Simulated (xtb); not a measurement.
# doublet AlH4O4: an attempt with xtb

Wanted: the energy along one coordinate of AlH4O4.

Program for the calculation: xtb 6.7.1.

8 further runs of the same task are left out: 1 that didn't finish, 7 set aside as unsound or not needed.

### Step 1. Starting point

AlH4O4: 9 atoms, total charge 0, spin state doublet. As SMILES of the parent species, `[OH][Al-]([OH])([OH])[OH]`. The shape comes from GFN2-xTB, which is rough for such elements, and wasn't checked as a minimum. This is one conformer, not always the lowest. That shape belongs to the parent species and isn't relaxed for this state.

Bond lengths: Al1–O2 1.749 Å, Al1–O4 1.748 Å, Al1–O6 1.749 Å, Al1–O8 1.749 Å, O2–H3 0.947 Å, O4–H5 0.947 Å, O6–H7 0.947 Å, O8–H9 0.947 Å. Angles: O2–Al1–O4 107.5°, O2–Al1–O6 107.1°, O2–Al1–O8 113.8°, O4–Al1–O6 113.9°, O4–Al1–O8 107.3°, O6–Al1–O8 107.4°, Al1–O2–H3 118.0°, Al1–O4–H5 119.2°, Al1–O6–H7 119.0°, Al1–O8–H9 118.4°.

### Step 2. The input as written

File detailed.inp:

```
$opt
   exact rf
   hlow=0.005
   maxcycle=30
$scc
   broydamp=0.01
$constrain
   force constant=1
   angle: 2, 1, 6, 87.1
$scan
   1: 87.1, 127.1, 9
$end
```

File geom.xyz:

```xyz
9

Al     0.003000    -0.001830     0.002300
O     -0.033340     0.066780     1.749910
H     -0.858650     0.263570     2.170400
O      1.680440    -0.003480    -0.490010
H      2.279380     0.612160    -0.090650
O     -0.907640     1.370280    -0.586080
H     -1.163800     1.394460    -1.497290
O     -0.734500    -1.441230    -0.662800
H     -0.264890    -2.260720    -0.595780
```

Started as:

```console
xtb geom.xyz --opt normal --acc 30 --iterations 12 -I detailed.inp --pop --uhf 1 --gbsa acetonitrile -P 1 > out.txt 2> xtb.err
```

The log of the run:

```text
* xtb version 6.7.1
   ID    Z sym.   atoms
    1   13 Al     1
    2    8 O      2, 4, 6, 8
    3    1 H      3, 5, 7, 9
constraining angle 2 1 6 to   87.1000000°, actual value:  107.1296045°

           -------------------------------------------------
          |                Calculation Setup                |
           -------------------------------------------------

          program call               : xtb geom.xyz --opt normal --acc 30 --iterations 12 -I detailed.inp --pop --uhf 1 --gbsa acetonitrile -P 1
          coordinate file            : geom.xyz
          omp threads                :                     1

           -------------------------------------------------
          |                 G F N 2 - x T B                 |
           -------------------------------------------------

[... 2 lines left out ...]
        zeta-weighting                 0.500000
[... 52 lines left out ...]
          :  -> SCF convergence          0.3000000E-04 Eh   :
          :  -> wf. convergence          0.3000000E-02 e    :
[... 12 lines left out ...]
   *** convergence criteria cannot be satisfied within 12 iterations ***
[... 1 line left out ...]
         #    Occupation            Energy/Eh            Energy/eV
      -------------------------------------------------------------
         1        2.0000           -0.6852488             -18.6466
       ...           ...                  ...                  ...
        10        2.0000           -0.4797423             -13.0545
        11        2.0000           -0.4784247             -13.0186
        12        2.0000           -0.4664649             -12.6932
[... 8 lines of this table left out ...]
        21                          0.1245938               3.3904
       ...                                ...                  ...
        29                          0.8960409              24.3825
      -------------------------------------------------------------
                  HL-Gap            0.3639705 Eh            9.9041 eV
             Fermi-level           -0.3630448 Eh           -9.8790 eV

 SCC (total)                   0 d,  0 h,  0 min,  0.004 sec
 SCC setup                      ...        0 min,  0.000 sec (  4.605%)
 Dispersion                     ...        0 min,  0.000 sec (  0.768%)
 classical contributions        ...        0 min,  0.000 sec (  0.180%)
 integral evaluation            ...        0 min,  0.001 sec ( 13.508%)
 iterations                     ...        0 min,  0.002 sec ( 52.838%)
 molecular gradient             ...        0 min,  0.001 sec ( 24.552%)
 printout                       ...        0 min,  0.000 sec (  3.294%)

########################################################################
[ERROR] Program stopped due to fatal error
-3- Single point calculation terminated
-2- xtb_calculator_singlepoint: Electronic structure method terminated
-1- scf: Self consistent charge iterator did not converge
########################################################################
```

Standard error:

```text
ERROR STOP
Error termination. Backtrace:
abnormal termination of xtb
```

Wall time 0.03 s (1 thread of Arm Neoverse V1, shared host).

### Step 3. Reading the log

No converged result was reached.

The log says `1- scf: Self consistent charge iterator did not converge`. The fault: the iteration cap is too low for convergence, and the convergence aids are set badly. The sound input differs in these keys, not all of which need be the cause: broyden damping at its default in place of 0.01; iteration cap at its default in place of 12.
